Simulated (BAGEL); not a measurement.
# RI-MP2/cc-pVDZ (density fitting with qzvpp-jkfit) run of BSiH2F3 (SMILES B[Si](F)(F)F)

What is the energy change on altering one bond length of BSiH2F3 at RI-MP2/cc-pVDZ (density fitting with qzvpp-jkfit)? 

The calculation is run with BAGEL 1.2.2.

### 1 The structure to begin with

The species is BSiH2F3 (7 atoms), meant as a singlet with charge 0. SMILES: `B[Si](F)(F)F`. Geometry: relaxed at PBE0-D4/def2-TZVP.

Bond lengths: B1–Si2 2.004 Å, Si2–F3 1.583 Å, Si2–F4 1.581 Å, Si2–F5 1.582 Å, B1–H6 1.193 Å, B1–H7 1.192 Å. Angles: B1–Si2–F3 109.8°, B1–Si2–F4 114.3°, B1–Si2–F5 111.6°, F3–Si2–F4 106.8°, F3–Si2–F5 107.7°, F4–Si2–F5 106.3°, Si2–B1–H6 119.2°, Si2–B1–H7 122.0°, H6–B1–H7 118.8°.

### 2 A single-point energy at RI-MP2/cc-pVDZ (density fitting with qzvpp-jkfit)

input.json

```json
{ "bagel" : [

{
  "title" : "molecule",
  "basis" : "cc-pvdz.json",
  "df_basis" : "qzvpp-jkfit",
  "angstrom" : "true",
  "geometry" : [
    { "atom" : "B", "xyz" : [       0.237400,      -1.164700,       0.329000 ] },
    { "atom" : "Si", "xyz" : [      -0.156000,       0.719000,      -0.229000 ] },
    { "atom" : "F", "xyz" : [       1.181800,       1.433300,      -0.682800 ] },
    { "atom" : "F", "xyz" : [      -1.171200,       0.842800,      -1.434800 ] },
    { "atom" : "F", "xyz" : [      -0.772300,       1.561500,       0.959800 ] },
    { "atom" : "H", "xyz" : [       0.858700,      -1.358200,       1.328400 ] },
    { "atom" : "H", "xyz" : [      -0.117200,      -2.101700,      -0.316200 ] }
  ]
},

{
  "title" : "hf"
},

{
  "title" : "mp2",
  "ncore" : 9
}

]}
```

The basis set cc-pVDZ is read from a file made from the Basis Set Exchange's data (not shown).

Launch:

```console
$ BAGEL_NUM_THREADS=1 BAGEL input.json > input.out
```

Standard output:

```text
* using 1 threads per process

  ===============================================================
  ===============================================================

  *** Geometry ***

  { "atom" : "B", "xyz" : [      0.448621,     -2.200964,      0.621720 ] },
  { "atom" : "Si", "xyz" : [     -0.294797,      1.358713,     -0.432747 ] },
  { "atom" : "F", "xyz" : [      2.233278,      2.708544,     -1.290305 ] },
  { "atom" : "F", "xyz" : [     -2.213247,      1.592661,     -2.711379 ] },
  { "atom" : "F", "xyz" : [     -1.459435,      2.950807,      1.813759 ] },
  { "atom" : "H", "xyz" : [      1.622708,     -2.566626,      2.510312 ] },
  { "atom" : "H", "xyz" : [     -0.221476,     -3.971637,     -0.597531 ] },

  Number of auxiliary basis functions:      470

  Since a DF basis is specified, we compute 2- and 3-index integrals:
    o Being stored without compression. Storage requirement is 0.027 GB

  Number of basis functions:       84
  Number of electrons      :       48

    * METHOD: MOLECULE                             0.36

  *** RHF ***

  === Nuclear Repulsion ===
   237.3236627750

      * DIIS with orbital gradients will be used.

  === RHF iteration (cc-pvdz.json) ===
      0       -612.97594775          0.01639829           0.10
      1       -613.15765514          0.01093856           0.09
      2       -613.25492263          0.00106808           0.09
      3       -613.25615108          0.00013826           0.09
      4       -613.25617452          0.00003726           0.09
      5       -613.25617701          0.00001034           0.09
      6       -613.25617720          0.00000404           0.09
      7       -613.25617721          0.00000135           0.09
      8       -613.25617722          0.00000048           0.09
      9       -613.25617722          0.00000018           0.09
     10       -613.25617722          0.00000007           0.09
     11       -613.25617722          0.00000002           0.09
     12       -613.25617722          0.00000001           0.09
    * SCF iteration converged.

    * Permanent dipole moment:
           (   -0.155633,     0.930961,    -0.261828) a.u.

    * METHOD: HF                                   1.45

  *** RHF ***

  === Nuclear Repulsion ===
   237.3236627750

      * DIIS with orbital gradients will be used.

  === RHF iteration (cc-pvdz.json) ===
      0       -613.25617722          0.00000000           0.09
    * SCF iteration converged.

    * Permanent dipole moment:
           (   -0.155632,     0.930961,    -0.261828) a.u.

  === DF-MP2 calculation ===

    * freezing 9 orbitals
    * 3-index integral transformation done
    * assembly done

      MP2 correlation energy:   -0.7242779394      0.07

      MP2 total energy:       -613.9804551559

    * METHOD: MP2                                  0.28

  ===============================================================
```

Wall time 2.2 s (1 thread of Arm Neoverse N1, shared host); peak memory 0.11 GiB.

### 3 The distorted shape

mp2.json

```json
{ "bagel": [

{
  "title": "molecule",
  "basis": "cc-pvdz.json",
  "df_basis": "qzvpp-jkfit",
  "angstrom": true,
  "geometry": [
    { "atom": "B", "xyz": [       0.730445,      -1.838707,      -0.622050 ] },
    { "atom": "Si", "xyz": [       0.337045,       0.044993,      -1.180050 ] },
    { "atom": "F", "xyz": [       1.674845,       0.759293,      -1.633850 ] },
    { "atom": "F", "xyz": [      -0.678155,       0.168793,      -2.385850 ] },
    { "atom": "F", "xyz": [      -0.772300,       1.561500,       0.959800 ] },
    { "atom": "H", "xyz": [       1.351745,      -2.032207,       0.377350 ] },
    { "atom": "H", "xyz": [       0.375845,      -2.775707,      -1.267250 ] }
  ]
},

{
  "title": "hf",
  "charge": 0
},

{
  "title": "mp2",
  "charge": 0,
  "ncore": 9
}

]}
```

The basis set cc-pVDZ is read from a file made from the Basis Set Exchange's data (not shown).

Launch:

```console
$ BAGEL_NUM_THREADS=1 BAGEL mp2.json > mp2.out
```

Standard output:

```text
* using 1 threads per process

  ===============================================================
  ===============================================================

  *** Geometry ***

  { "atom" : "B", "xyz" : [      1.380341,     -3.474653,     -1.175504 ] },
  { "atom" : "Si", "xyz" : [      0.636923,      0.085024,     -2.229971 ] },
  { "atom" : "F", "xyz" : [      3.164998,      1.434856,     -3.087529 ] },
  { "atom" : "F", "xyz" : [     -1.281527,      0.318973,     -4.508603 ] },
  { "atom" : "F", "xyz" : [     -1.459435,      2.950807,      1.813759 ] },
  { "atom" : "H", "xyz" : [      2.554428,     -3.840315,      0.713088 ] },
  { "atom" : "H", "xyz" : [      0.710244,     -5.245326,     -2.394755 ] },

  Number of auxiliary basis functions:      470

  Since a DF basis is specified, we compute 2- and 3-index integrals:
    o Being stored without compression. Storage requirement is 0.027 GB

  Number of basis functions:       84
  Number of electrons      :       48

    * METHOD: MOLECULE                             0.36

  *** RHF ***

  === Nuclear Repulsion ===
   205.7872535440

      * DIIS with orbital gradients will be used.

  === RHF iteration (cc-pvdz.json) ===
      0       -612.62801835          0.01832196           0.10
      1       -612.51965123          0.02765186           0.09
      2       -613.02298573          0.00405463           0.09
      3       -613.03656064          0.00168215           0.09
      4       -613.04029301          0.00052545           0.09
      5       -613.04082203          0.00016661           0.09
      6       -613.04090982          0.00007795           0.09
      7       -613.04093473          0.00002546           0.09
      8       -613.04093726          0.00001391           0.09
      9       -613.04093816          0.00000743           0.09
     10       -613.04093842          0.00000298           0.09
     11       -613.04093845          0.00000094           0.09
     12       -613.04093845          0.00000041           0.09
     13       -613.04093845          0.00000022           0.10
     14       -613.04093845          0.00000011           0.10
     15       -613.04093845          0.00000005           0.09
     16       -613.04093845          0.00000003           0.09
     17       -613.04093845          0.00000002           0.09
     18       -613.04093845          0.00000001           0.09
     19       -613.04093845          0.00000001           0.09
    * SCF iteration converged.

    * Permanent dipole moment:
           (   -1.149088,     2.499714,     1.447224) a.u.

    * METHOD: HF                                   2.11

  *** RHF ***

  === Nuclear Repulsion ===
   205.7872535440

      * DIIS with orbital gradients will be used.

  === RHF iteration (cc-pvdz.json) ===
      0       -613.04093845          0.00000000           0.09
    * SCF iteration converged.

    * Permanent dipole moment:
           (   -1.149088,     2.499714,     1.447224) a.u.

  === DF-MP2 calculation ===

    * freezing 9 orbitals
    * 3-index integral transformation done
    * assembly done

      MP2 correlation energy:   -0.7475346616      0.07

      MP2 total energy:       -613.7884731158

    * METHOD: MP2                                  0.28

  ===============================================================
```

It took 2.9 s on 1 thread of Arm Neoverse N1, shared host; peak memory 0.12 GiB.

### 4 What came out

Level: RI-MP2/cc-pVDZ (density fitting with qzvpp-jkfit), 9 core orbitals frozen.

| quantity | value |
| --- | --- |
| first shape: total energy | -613.98046 Eh |
| first shape: correlation energy (9 core orbitals frozen) | -724.3 mEh |
| distorted shape: total energy | -613.78847 Eh |
| distorted shape: correlation energy (9 core orbitals frozen) | -747.5 mEh |
| energy change with the Si2–F5 bond stretched from 1.582 to 2.848 Å | 5.224 eV |

What this shows: With the Si2–F5 bond stretched from 1.582 to 2.848 Å the energy rises by 5.22 eV (504 kJ/mol). The first shape isn't relaxed at this level, so the change isn't measured from a minimum.
